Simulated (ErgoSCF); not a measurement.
**SbH2Cl (SMILES [Cl][SbH2]): BHandH/3-21G**

Aim: the energy change on altering one bond length of SbH2Cl at BHandH/3-21G, from 2 runs. 

Program for the calculation: ErgoSCF 3.8.

3 further runs of the same task are left out: 1 that didn't finish, 2 set aside as unsound or not needed.

**1. The system as given**

The species is SbH2Cl (4 atoms), meant as a singlet with charge 0. SMILES: `[Cl][SbH2]`. Geometry: relaxed at PBE0-D4/def2-TZVP.

Bond lengths: Cl1–Sb2 2.356 Å, Sb2–H3 1.712 Å, Sb2–H4 1.713 Å. Angles: Cl1–Sb2–H3 94.4°, Cl1–Sb2–H4 94.4°, H3–Sb2–H4 90.3°.

**2. A single-point energy at BHandH/3-21G**

Input file input.xyz:

```xyz
4

Cl    -1.784500     0.288700    -0.631500
Sb     0.502100    -0.275300    -0.577600
H      0.379700    -1.183700     0.868900
H      0.958300     1.110000     0.319900
```

Input file run.inp:

```
set_nthreads(1)
molecule "input.xyz"
scf.max_number_of_iterations = 80
basis = "3-21G"
XC.type = "GC2"
tmpdir = "."
scf.output_mulliken_pop = 1
run "BHandH"
```

Launch:

```bash
ergo < run.inp
```

The log of the run:

```text
[...]
INDF Weighted mixed functional:
[...]
INSC Energy   1 =      -5881.64861939056
[...]
INDE PURIFICATION CONVERGED after 58 iterations
[...]
INDE PURIFICATION CONVERGED after 41 iterations
[...]
INDE PURIFICATION CONVERGED after 31 iterations
[...]
INDE PURIFICATION CONVERGED after 31 iterations
[...]
INDE E(LUMO) - E(HOMO) <=          0.34623095811 =          9.42142437639 eV
[...]
INSC Energy  12 =      -6742.41632826219  ( diff      0.000000000008185 )
[...]
RESC CONVERGED after  12 iterations.
RESC FINAL ENERGY:      -6742.41632826219
[...]
INSC SCF: dipole_moment_x [atomic units] =       1.28051612
INSC SCF: dipole_moment_y [atomic units] =      -0.26880820
INSC SCF: dipole_moment_z [atomic units] =       0.22684519
[...]
```

Wall time 7.5 s (1 thread of AMD EPYC 7B13 (Zen 3), shared host); peak memory 0.26 GiB.

**3. The distorted shape at the same level**

Input file geom.xyz:

```xyz
4
ClH2Sb
Cl    -1.807301     0.219461    -0.676358
Sb     0.479299    -0.344539    -0.622458
H      0.356899    -1.252939     0.824042
H      0.958300     1.110000     0.319900
```

Input file run.inp:

```
# ClH2Sb, BHandH
set_nthreads(1)
scf.max_number_of_iterations = 80
charge = 0
XC.type = "GC2"
scf.output_mulliken_pop = 1
basis = "3-21G"
tmpdir = "."
molecule "geom.xyz"
run "BHandH"
```

Launch:

```bash
ergo run.inp
```

The log of the run:

```text
[...]
INDF Weighted mixed functional:
[...]
INSC Energy   1 =      -5881.30662071371
[...]
INDE PURIFICATION CONVERGED after 59 iterations
[...]
INDE PURIFICATION CONVERGED after 39 iterations
[...]
INDE PURIFICATION CONVERGED after 31 iterations
[...]
INDE PURIFICATION CONVERGED after 31 iterations
[...]
INDE E(LUMO) - E(HOMO) <=          0.35145655749 =          9.56362018034 eV
[...]
INSC Energy  12 =      -6742.41531623055  ( diff     -0.000000000011823 )
[...]
RESC CONVERGED after  12 iterations.
RESC FINAL ENERGY:      -6742.41531623055
[...]
INSC SCF: dipole_moment_x [atomic units] =       1.26163412
INSC SCF: dipole_moment_y [atomic units] =      -0.32280366
INSC SCF: dipole_moment_z [atomic units] =       0.19461778
[...]
```

Wall time 7.5 s (1 thread of AMD EPYC 7B13 (Zen 3), shared host); peak memory 0.26 GiB.

**4. Outcome**

At BHandH/3-21G:

| quantity | value |
| --- | --- |
| first shape: total energy | -6742.41633 Eh |
| first shape: dipole moment | 3.38 D |
| distorted shape: total energy | -6742.41532 Eh |
| distorted shape: dipole moment | 3.35 D |
| energy change with the Sb2–H4 bond stretched from 1.713 to 1.798 Å | 0.028 eV |

**Reading.** With the Sb2–H4 bond stretched from 1.713 to 1.798 Å the energy rises by 0.03 eV (2.7 kJ/mol). The first shape isn't relaxed at this level, so the change isn't measured from a minimum. Mulliken charges (first shape) run from -0.47 on Cl1 to +0.67 on Sb2. Relativity is left out (first shape) although the molecule holds a heavy atom. Mulliken charges (distorted shape) run from -0.47 on Cl1 to +0.66 on Sb2; they depend strongly on the basis. Relativity is left out (distorted shape) although the molecule holds a heavy atom.
